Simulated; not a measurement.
**A Na vacancy in perovskite NaTaO3, 39 atoms, charge −1**

Wanted: path and barrier of the jump (PBEsol and HSE06).

Method: density functional theory, PAW datasets, plane waves.

**1. The starting cell**

39 atoms (7 Na, 8 Ta, 24 O); a = 7.890 Å, b = 7.890 Å, c = 7.890 Å, α = 90.00°, β = 90.00°, γ = 90.00°. All atoms were shaken off their sites by about 0.02 Å along each axis. Defect site 1: (0.500, 0.500, 0.500).

Steps to follow: (2) PBEsol relaxation at the single k point (¼, ¼, ¼), on 1 × NVIDIA GB300 Max-Q with 8 threads of Arm Neoverse-V2; (3) HSE06 single point at the single k point (¼, ¼, ¼), on 1 × NVIDIA GB300 Max-Q with 8 threads of Arm Neoverse-V2; (4) PBEsol band at the single k point (¼, ¼, ¼), on 1 × NVIDIA GB300 Max-Q with 8 threads of Arm Neoverse-V2; (5) HSE06 single point at the single k point (¼, ¼, ¼), on 1 × NVIDIA GB300 Max-Q with 8 threads of Arm Neoverse-V2.

**2. Relaxing the atoms with PBEsol**

Input file in.yaml:

```yaml
crystal:
  lattice:
    - [7.890212, 0.000000, 0.000000]
    - [0.000000, 7.890212, 0.000000]
    - [0.000000, 0.000000, 7.890212]
  atoms:
    - { symbol: Na, position: [0.003212, 0.001985, 0.001071] }
    - { symbol: Na, position: [0.002525, 0.003050, 0.500131] }
    - { symbol: Na, position: [0.003849, 0.500399, 0.994866] }
    - { symbol: Na, position: [0.996350, 0.502169, 0.494443] }
    - { symbol: Na, position: [0.500116, 0.000124, 0.999992] }
    - { symbol: Na, position: [0.503147, 0.001455, 0.503983] }
    - { symbol: Na, position: [0.501774, 0.498916, 0.999011] }
    - { symbol: Ta, position: [0.245699, 0.251168, 0.249110] }
    - { symbol: Ta, position: [0.252538, 0.252157, 0.746745] }
    - { symbol: Ta, position: [0.252508, 0.747700, 0.250928] }
    - { symbol: Ta, position: [0.247249, 0.751416, 0.749261] }
    - { symbol: Ta, position: [0.755317, 0.248060, 0.251036] }
    - { symbol: Ta, position: [0.755442, 0.251281, 0.751992] }
    - { symbol: Ta, position: [0.746341, 0.754449, 0.252555] }
    - { symbol: Ta, position: [0.751181, 0.749632, 0.750905] }
    - { symbol: O, position: [0.252958, 0.246954, 0.998738] }
    - { symbol: O, position: [0.248076, 0.250278, 0.496853] }
    - { symbol: O, position: [0.251706, 0.752892, 0.000589] }
    - { symbol: O, position: [0.245990, 0.752948, 0.501445] }
    - { symbol: O, position: [0.746229, 0.251313, 0.998770] }
    - { symbol: O, position: [0.749987, 0.251681, 0.498153] }
    - { symbol: O, position: [0.746057, 0.751066, 0.999952] }
    - { symbol: O, position: [0.753848, 0.753483, 0.498259] }
    - { symbol: O, position: [0.999540, 0.243929, 0.246532] }
    - { symbol: O, position: [0.001683, 0.251045, 0.749906] }
    - { symbol: O, position: [0.997104, 0.748409, 0.251299] }
    - { symbol: O, position: [0.000177, 0.752452, 0.746977] }
    - { symbol: O, position: [0.499537, 0.249455, 0.252597] }
    - { symbol: O, position: [0.499909, 0.247974, 0.752027] }
    - { symbol: O, position: [0.496294, 0.749900, 0.252512] }
    - { symbol: O, position: [0.499312, 0.752047, 0.750220] }
    - { symbol: O, position: [0.247597, 0.003697, 0.251517] }
    - { symbol: O, position: [0.244354, 0.001080, 0.751057] }
    - { symbol: O, position: [0.246552, 0.493182, 0.252670] }
    - { symbol: O, position: [0.253240, 0.498329, 0.747932] }
    - { symbol: O, position: [0.753325, 0.000910, 0.249273] }
    - { symbol: O, position: [0.751998, 0.002809, 0.752044] }
    - { symbol: O, position: [0.750792, 0.502948, 0.250590] }
    - { symbol: O, position: [0.746906, 0.501597, 0.745330] }
  symmetry: { detect: false }
kpoints:
  mp_grid: { grid: [1, 1, 1], shift: [0.25, 0.25, 0.25] }
hamiltonian:
  xc: pbesol
total_charge: -1
scf:
  occupations: { method: fermi_dirac, width: 0.01 }
relax:
  f_tol: 0.03
  max_steps: 80
  escape_saddle: false
  adjacent_minimum: "off"
output:
  forces: true
  eigenvalues: true
  populations: true
  charged_corrections: { epsilon: 50 }
```

On the command line:

```console
dft run in.yaml --threads 8 --pin off --max-ram 118750MiB --runs-dir r --events-out ev --progress --plain --backend cuda --devices 0,
```

The log of this run was not kept. Its report gave:

| item | value |
| --- | --- |
| plane waves | 9627 |
| k points | 1 |
| bands | 195 |
| electrons | 312 |
| SCF iterations of the last step | 7 |
| free energy (eV) | -102278.5429 |
| E at zero smearing (eV) | -102278.5429 |
| Fermi energy (eV) | 8.590 |
| largest force (eV/Å) | 0.018 on atom 14 |
| monopole term (eV) | 0.052 |

Wall time 5.8 s (1 × NVIDIA GB300 Max-Q with 8 threads of Arm Neoverse-V2, shared host); peak host memory 1.8 GiB.

Step by step:

| accepted step | energy change (eV) | largest force component (eV/Å) | SCF cycles |
| --- | --- | --- | --- |
| 1 | 0.000 | 2.512 | 7 |
| 2 | -0.508 | 0.379 | 6 |
| 3 | -0.621 | 0.180 | 7 |
| 4 | -0.682 | 0.158 | 7 |
| 5 | -0.866 | 0.096 | 7 |
| 6 | -0.903 | 0.082 | 8 |
| 7 | -0.915 | 0.056 | 7 |
| 8 | -0.918 | 0.040 | 7 |
| 9 | -0.919 | 0.016 | 7 |

Largest shifts, less the median shift:

| atom | shift (Å) | dx | dy | dz |
| --- | --- | --- | --- | --- |
| O38 | 0.326 | -0.197 | -0.045 | -0.255 |
| O34 | 0.323 | 0.173 | 0.031 | -0.271 |
| O26 | 0.317 | 0.005 | -0.188 | -0.255 |
| O29 | 0.316 | -0.017 | -0.232 | -0.214 |
| O27 | 0.309 | -0.021 | -0.233 | 0.202 |
| O19 | 0.308 | -0.212 | -0.221 | -0.035 |
| O20 | 0.305 | -0.165 | -0.256 | -0.014 |
| O37 | 0.290 | 0.169 | -0.046 | -0.232 |

The shell about the vacant site (Å):

| atom | before (Å) | after (Å) | own shift (Å) |
| --- | --- | --- | --- |
| O31 | 2.802 | 2.813 | 0.269 |
| O39 | 2.746 | 2.813 | 0.291 |
| O23 | 2.831 | 2.813 | 0.274 |
| O21 | 2.780 | 2.833 | 0.244 |
| O35 | 2.760 | 2.835 | 0.249 |
| O29 | 2.812 | 2.838 | 0.300 |
| O30 | 2.775 | 2.840 | 0.239 |
| O19 | 2.828 | 2.843 | 0.294 |

Top filled level 6.912 eV, lowest empty level 10.267 eV: 3.36 eV apart at the single k point (¼, ¼, ¼).

**3. HSE06 on the final geometry**

Input file in.yaml:

```yaml
crystal:
  lattice:
    - [7.890212, 0.000000, 0.000000]
    - [0.000000, 7.890212, 0.000000]
    - [0.000000, 0.000000, 7.890212]
  atoms:
    - { symbol: Na, position: [0.006404, 0.007553, 0.006211] }
    - { symbol: Na, position: [0.001037, 0.009718, 0.502018] }
    - { symbol: Na, position: [0.008462, 0.502998, 0.000742] }
    - { symbol: Na, position: [0.001509, 0.502066, 0.511393] }
    - { symbol: Na, position: [0.502030, 0.001744, 0.008181] }
    - { symbol: Na, position: [0.511607, 0.002506, 0.501100] }
    - { symbol: Na, position: [0.501362, 0.512963, 0.001525] }
    - { symbol: Ta, position: [0.254190, 0.255002, 0.253880] }
    - { symbol: Ta, position: [0.255041, 0.253440, 0.751771] }
    - { symbol: Ta, position: [0.252551, 0.752813, 0.254808] }
    - { symbol: Ta, position: [0.253542, 0.754074, 0.750100] }
    - { symbol: Ta, position: [0.751905, 0.255915, 0.252391] }
    - { symbol: Ta, position: [0.750312, 0.254431, 0.753142] }
    - { symbol: Ta, position: [0.753324, 0.751347, 0.253437] }
    - { symbol: Ta, position: [0.751814, 0.752658, 0.751529] }
    - { symbol: O, position: [0.268970, 0.221291, 0.997938] }
    - { symbol: O, position: [0.219739, 0.269557, 0.497949] }
    - { symbol: O, position: [0.270694, 0.773868, 0.997761] }
    - { symbol: O, position: [0.219804, 0.726586, 0.498104] }
    - { symbol: O, position: [0.725947, 0.220535, 0.998087] }
    - { symbol: O, position: [0.775212, 0.269466, 0.497919] }
    - { symbol: O, position: [0.724131, 0.774599, 0.997899] }
    - { symbol: O, position: [0.775490, 0.726374, 0.498073] }
    - { symbol: O, position: [0.998180, 0.269433, 0.220805] }
    - { symbol: O, position: [0.998015, 0.271082, 0.772964] }
    - { symbol: O, position: [0.998315, 0.726264, 0.220067] }
    - { symbol: O, position: [0.998132, 0.724507, 0.773647] }
    - { symbol: O, position: [0.498194, 0.220095, 0.268651] }
    - { symbol: O, position: [0.498348, 0.220211, 0.726064] }
    - { symbol: O, position: [0.498150, 0.775606, 0.268526] }
    - { symbol: O, position: [0.498301, 0.775867, 0.725850] }
    - { symbol: O, position: [0.221120, 0.998688, 0.269106] }
    - { symbol: O, position: [0.220490, 0.998832, 0.725455] }
    - { symbol: O, position: [0.269090, 0.498713, 0.219360] }
    - { symbol: O, position: [0.269010, 0.498676, 0.775256] }
    - { symbol: O, position: [0.773419, 0.998512, 0.270784] }
    - { symbol: O, position: [0.774001, 0.998641, 0.723758] }
    - { symbol: O, position: [0.726400, 0.498877, 0.219377] }
    - { symbol: O, position: [0.726174, 0.498831, 0.775641] }
  symmetry: { detect: false }
kpoints:
  mp_grid: { grid: [1, 1, 1], shift: [0.25, 0.25, 0.25] }
hamiltonian:
  xc: hse06
total_charge: -1
scf:
  occupations: { method: fermi_dirac, width: 0.01 }
output:
  forces: true
  eigenvalues: true
  populations: true
  charged_corrections: { epsilon: 50 }
  eigenstates: { kpoints: [[0.25, 0.25, 0.25]], e_range: [-6.0, 6.0], localisation: true }
```

On the command line:

```console
dft run in.yaml --threads 8 --pin off --max-ram 118750MiB --runs-dir r --events-out ev --progress --plain --backend cuda --devices 0,
```

From the report of the run (the log itself wasn't saved):

| item | value |
| --- | --- |
| plane waves | 9627 |
| k points | 1 |
| bands | 195 |
| electrons | 312 |
| SCF iterations | 16 |
| outer exchange loops | 2 |
| free energy (eV) | -103518.1306 |
| E at zero smearing (eV) | -103518.1306 |
| Fermi energy (eV) | 8.387 |
| largest force (eV/Å) | 0.091 on atom 8 |
| monopole term (eV) | 0.052 |

It took 8.6 s on 1 × NVIDIA GB300 Max-Q with 8 threads of Arm Neoverse-V2, shared host; peak host memory 2.4 GiB.

Top filled level 5.936 eV, lowest empty level 10.837 eV: 4.90 eV apart at the single k point (¼, ¼, ¼).

Frontier states and how far they spread:

| level (eV) | spin | filling | atoms sharing it | main element | its share | largest atom |
| --- | --- | --- | --- | --- | --- | --- |
| -0.11 | both | 2.00 | 21.8 | O | 0.97 | – |
| -0.11 | both | 2.00 | 23.3 | O | 0.97 | – |
| -0.04 | both | 2.00 | 24.0 | O | 0.98 | – |
| -0.03 | both | 2.00 | 21.7 | O | 0.98 | – |
| 0.00 | both | 2.00 | 24.7 | O | 0.98 | – |
| 4.90 | both | 0.00 | 17.6 | Ta | 0.64 | – |
| 4.99 | both | 0.00 | 14.7 | Ta | 0.64 | Ta8 (0.13) |
| 5.00 | both | 0.00 | 14.9 | Ta | 0.64 | Ta8 (0.13) |

Forces by HSE06 reach 0.09 eV/Å at most on these atoms (on Ta8).

**4. The band**

in.yaml: that of step 3 with these lines changed.

```diff
@@ -49,3 +49,3 @@
 hamiltonian:
-  xc: hse06
+  xc: pbesol
 total_charge: -1
@@ -53,7 +53,46 @@
   occupations: { method: fermi_dirac, width: 0.01 }
-output:
-  forces: true
-  eigenvalues: true
-  populations: true
-  charged_corrections: { epsilon: 50 }
-  eigenstates: { kpoints: [[0.25, 0.25, 0.25]], e_range: [-6.0, 6.0], localisation: true }
+neb:
+  images: 5
+  f_tol: 0.06
+  max_iterations: 90
+  relax_end_points: true
+  final_atoms:
+    - { symbol: Na, position: [0.006404, 0.007553, 0.006211] }
+    - { symbol: Na, position: [0.001037, 0.009718, 0.502018] }
+    - { symbol: Na, position: [0.008462, 0.502998, 0.000742] }
+    - { symbol: Na, position: [0.001509, 0.502066, 0.511393] }
+    - { symbol: Na, position: [0.502030, 0.001744, 0.008181] }
+    - { symbol: Na, position: [0.500000, 0.500000, 0.500000] }
+    - { symbol: Na, position: [0.501362, 0.512963, 0.001525] }
+    - { symbol: Ta, position: [0.254190, 0.255002, 0.253880] }
+    - { symbol: Ta, position: [0.255041, 0.253440, 0.751771] }
+    - { symbol: Ta, position: [0.252551, 0.752813, 0.254808] }
+    - { symbol: Ta, position: [0.253542, 0.754074, 0.750100] }
+    - { symbol: Ta, position: [0.751905, 0.255915, 0.252391] }
+    - { symbol: Ta, position: [0.750312, 0.254431, 0.753142] }
+    - { symbol: Ta, position: [0.753324, 0.751347, 0.253437] }
+    - { symbol: Ta, position: [0.751814, 0.752658, 0.751529] }
+    - { symbol: O, position: [0.268970, 0.221291, 0.997938] }
+    - { symbol: O, position: [0.219739, 0.269557, 0.497949] }
+    - { symbol: O, position: [0.270694, 0.773868, 0.997761] }
+    - { symbol: O, position: [0.219804, 0.726586, 0.498104] }
+    - { symbol: O, position: [0.725947, 0.220535, 0.998087] }
+    - { symbol: O, position: [0.775212, 0.269466, 0.497919] }
+    - { symbol: O, position: [0.724131, 0.774599, 0.997899] }
+    - { symbol: O, position: [0.775490, 0.726374, 0.498073] }
+    - { symbol: O, position: [0.998180, 0.269433, 0.220805] }
+    - { symbol: O, position: [0.998015, 0.271082, 0.772964] }
+    - { symbol: O, position: [0.998315, 0.726264, 0.220067] }
+    - { symbol: O, position: [0.998132, 0.724507, 0.773647] }
+    - { symbol: O, position: [0.498194, 0.220095, 0.268651] }
+    - { symbol: O, position: [0.498348, 0.220211, 0.726064] }
+    - { symbol: O, position: [0.498150, 0.775606, 0.268526] }
+    - { symbol: O, position: [0.498301, 0.775867, 0.725850] }
+    - { symbol: O, position: [0.221120, 0.998688, 0.269106] }
+    - { symbol: O, position: [0.220490, 0.998832, 0.725455] }
+    - { symbol: O, position: [0.269090, 0.498713, 0.219360] }
+    - { symbol: O, position: [0.269010, 0.498676, 0.775256] }
+    - { symbol: O, position: [0.773419, 0.998512, 0.270784] }
+    - { symbol: O, position: [0.774001, 0.998641, 0.723758] }
+    - { symbol: O, position: [0.726400, 0.498877, 0.219377] }
+    - { symbol: O, position: [0.726174, 0.498831, 0.775641] }
```

On the command line:

```console
dft run in.yaml --threads 8 --pin off --max-ram 118750MiB --runs-dir r --events-out ev --progress --plain --backend cuda --devices 0,
```

Only the run's report was kept, not its log:

| item | value |
| --- | --- |
| plane waves | 9627 |
| k points | 1 |
| bands | 195 |
| electrons | 312 |
| SCF iterations of the last step | 5 |
| free energy (eV) | -102276.9505 |
| E at zero smearing (eV) | -102276.9505 |
| Fermi energy (eV) | 8.513 |
| largest force (eV/Å) | 0.013 on atom 13 |

Wall time 33 s (1 × NVIDIA GB300 Max-Q with 8 threads of Arm Neoverse-V2, shared host); peak host memory 2.1 GiB.

The converged band, image by image:

| image | path (Å) | energy (eV) | Na6: x | y | z (Å) |
| --- | --- | --- | --- | --- | --- |
| 0 | 0.00 | 0.000 | 4.037 | 0.020 | 3.954 |
| 1 | 0.90 | 0.086 | 3.992 | 0.282 | 3.965 |
| 2 | 1.81 | 0.717 | 3.952 | 1.101 | 3.950 |
| 3 | 2.71 | 1.592 | 3.949 | 1.991 | 3.951 |
| 4 | 3.55 | 0.814 | 3.948 | 2.815 | 3.952 |
| 5 | 4.39 | 0.092 | 3.957 | 3.619 | 3.971 |
| 6 | 5.23 | 0.000 | 3.954 | 3.964 | 4.041 |

At the highest image the nearest atoms to Na6 are O29 at 2.10 Å, O21 at 2.10 Å, O28 at 2.11 Å, O17 at 2.11 Å, Ta8 at 2.84 Å.

The barrier read from these images is 1.59 eV, at the single k point (¼, ¼, ¼) in a cell of 39 atoms; the order of the top was left open.

**5. HSE06 single point**

Input file in.yaml:

```yaml
crystal:
  lattice:
    - [7.890212, 0.000000, 0.000000]
    - [0.000000, 7.890212, 0.000000]
    - [0.000000, 0.000000, 7.890212]
  atoms:
    - { symbol: Na, position: [0.000992, 0.991292, 0.007111] }
    - { symbol: Na, position: [0.000395, 0.010258, 0.501053] }
    - { symbol: Na, position: [0.003271, 0.529051, 0.001459] }
    - { symbol: Na, position: [0.002611, 0.508184, 0.503816] }
    - { symbol: Na, position: [0.504041, 0.000072, 0.002848] }
    - { symbol: Na, position: [0.500483, 0.252294, 0.500795] }
    - { symbol: Na, position: [0.501095, 0.524091, 0.999817] }
    - { symbol: Ta, position: [0.247536, 0.255568, 0.245373] }
    - { symbol: Ta, position: [0.246978, 0.253808, 0.758906] }
    - { symbol: Ta, position: [0.253473, 0.755182, 0.256080] }
    - { symbol: Ta, position: [0.252679, 0.756245, 0.749484] }
    - { symbol: Ta, position: [0.755816, 0.255543, 0.245116] }
    - { symbol: Ta, position: [0.755097, 0.254176, 0.758176] }
    - { symbol: Ta, position: [0.750618, 0.753914, 0.255423] }
    - { symbol: Ta, position: [0.750637, 0.755232, 0.748300] }
    - { symbol: O, position: [0.240332, 0.210010, 0.999338] }
    - { symbol: O, position: [0.233637, 0.271527, 0.497700] }
    - { symbol: O, position: [0.232134, 0.773330, 0.998193] }
    - { symbol: O, position: [0.253092, 0.720400, 0.498857] }
    - { symbol: O, position: [0.757199, 0.210414, 0.999210] }
    - { symbol: O, position: [0.766317, 0.271171, 0.497946] }
    - { symbol: O, position: [0.764353, 0.773388, 0.998204] }
    - { symbol: O, position: [0.743940, 0.721131, 0.498829] }
    - { symbol: O, position: [0.999632, 0.276885, 0.237858] }
    - { symbol: O, position: [0.999525, 0.275970, 0.757666] }
    - { symbol: O, position: [0.998670, 0.719500, 0.256282] }
    - { symbol: O, position: [0.998692, 0.720400, 0.739831] }
    - { symbol: O, position: [0.498866, 0.226191, 0.235012] }
    - { symbol: O, position: [0.499064, 0.226285, 0.765111] }
    - { symbol: O, position: [0.498790, 0.770956, 0.228429] }
    - { symbol: O, position: [0.498900, 0.770584, 0.768590] }
    - { symbol: O, position: [0.218364, 0.997992, 0.271423] }
    - { symbol: O, position: [0.219729, 0.998735, 0.723421] }
    - { symbol: O, position: [0.268562, 0.496973, 0.213919] }
    - { symbol: O, position: [0.267594, 0.496346, 0.781427] }
    - { symbol: O, position: [0.778003, 0.998230, 0.270634] }
    - { symbol: O, position: [0.776659, 0.998859, 0.723836] }
    - { symbol: O, position: [0.728006, 0.496678, 0.214631] }
    - { symbol: O, position: [0.728832, 0.496221, 0.780615] }
  symmetry: { detect: false }
kpoints:
  mp_grid: { grid: [1, 1, 1], shift: [0.25, 0.25, 0.25] }
hamiltonian:
  xc: hse06
total_charge: -1
scf:
  occupations: { method: fermi_dirac, width: 0.01 }
output:
  forces: true
  eigenvalues: true
  populations: true
  charged_corrections: { epsilon: 50 }
  eigenstates: { kpoints: [[0.25, 0.25, 0.25]], e_range: [-6.0, 6.0], localisation: true }
```

On the command line:

```console
dft run in.yaml --threads 8 --pin off --max-ram 118750MiB --runs-dir r --events-out ev --progress --plain --backend cuda --devices 0,
```

The log of this run was not kept. Its report gave:

| item | value |
| --- | --- |
| plane waves | 9627 |
| k points | 1 |
| bands | 195 |
| electrons | 312 |
| SCF iterations | 18 |
| outer exchange loops | 2 |
| free energy (eV) | -103516.4855 |
| E at zero smearing (eV) | -103516.4855 |
| Fermi energy (eV) | 8.303 |
| largest force (eV/Å) | 0.132 on atom 38 |
| monopole term (eV) | 0.052 |

Wall time 9 s (1 × NVIDIA GB300 Max-Q with 8 threads of Arm Neoverse-V2, shared host); peak host memory 2.4 GiB.

At the single k point (¼, ¼, ¼) the filled levels end at 6.046 eV and the empty ones begin at 10.559 eV, a spacing of 4.51 eV.

The states next to the gap (eigenstates.tsv), from the top filled level:

| level (eV) | spin | filling | atoms sharing it | main element | its share | largest atom |
| --- | --- | --- | --- | --- | --- | --- |
| -0.24 | both | 2.00 | 21.7 | O | 0.97 | – |
| -0.22 | both | 2.00 | 21.3 | O | 0.97 | – |
| -0.15 | both | 2.00 | 22.1 | O | 0.98 | – |
| -0.12 | both | 2.00 | 21.1 | O | 0.98 | – |
| 0.00 | both | 2.00 | 9.1 | O | 0.98 | O27 (0.14) |
| 4.51 | both | 0.00 | 9.1 | Ta | 0.64 | Ta13 (0.16) |
| 4.84 | both | 0.00 | 17.5 | Ta | 0.64 | – |
| 4.91 | both | 0.00 | 16.8 | Ta | 0.65 | Ta8 (0.10) |

**6. Summary of results**

| level | time | top filled to lowest empty (eV) |
| --- | --- | --- |
| PBEsol, relaxation | 5.8 s (GPU) | 3.36 |
| HSE06 | 8.6 s (GPU) | 4.90 |
| HSE06, at the band's top | 9 s (GPU) | 4.51 |

| quantity | value |
| --- | --- |
| relaxation | 9 recorded steps, 0.92 eV gained |
| largest shift | 0.33 Å (O38 and others alike) |
| barrier forwards, backwards | 1.59, 1.59 eV |
| jump | Na by 3.95 Å |
| band iterations | 17 |
| top less start by HSE06 | 1.65 eV |

Relaxation gains 0.92 eV, with shifts up to 0.33 Å (O38 and others alike). The PBEsol barrier is 1.59 eV forwards and 1.59 eV back, about 62 times kT at 300 K, without charge corrections. The cell's size and k points aren't converged for it. The program's check left the order of the top open. On the same two geometries HSE06 gives 1.65 eV. At the same k points, PBEsol gives a spacing 1.55 eV smaller than the 4.90 eV of HSE06. In a defect cell this spacing can involve defect levels, so it need not be the gap.
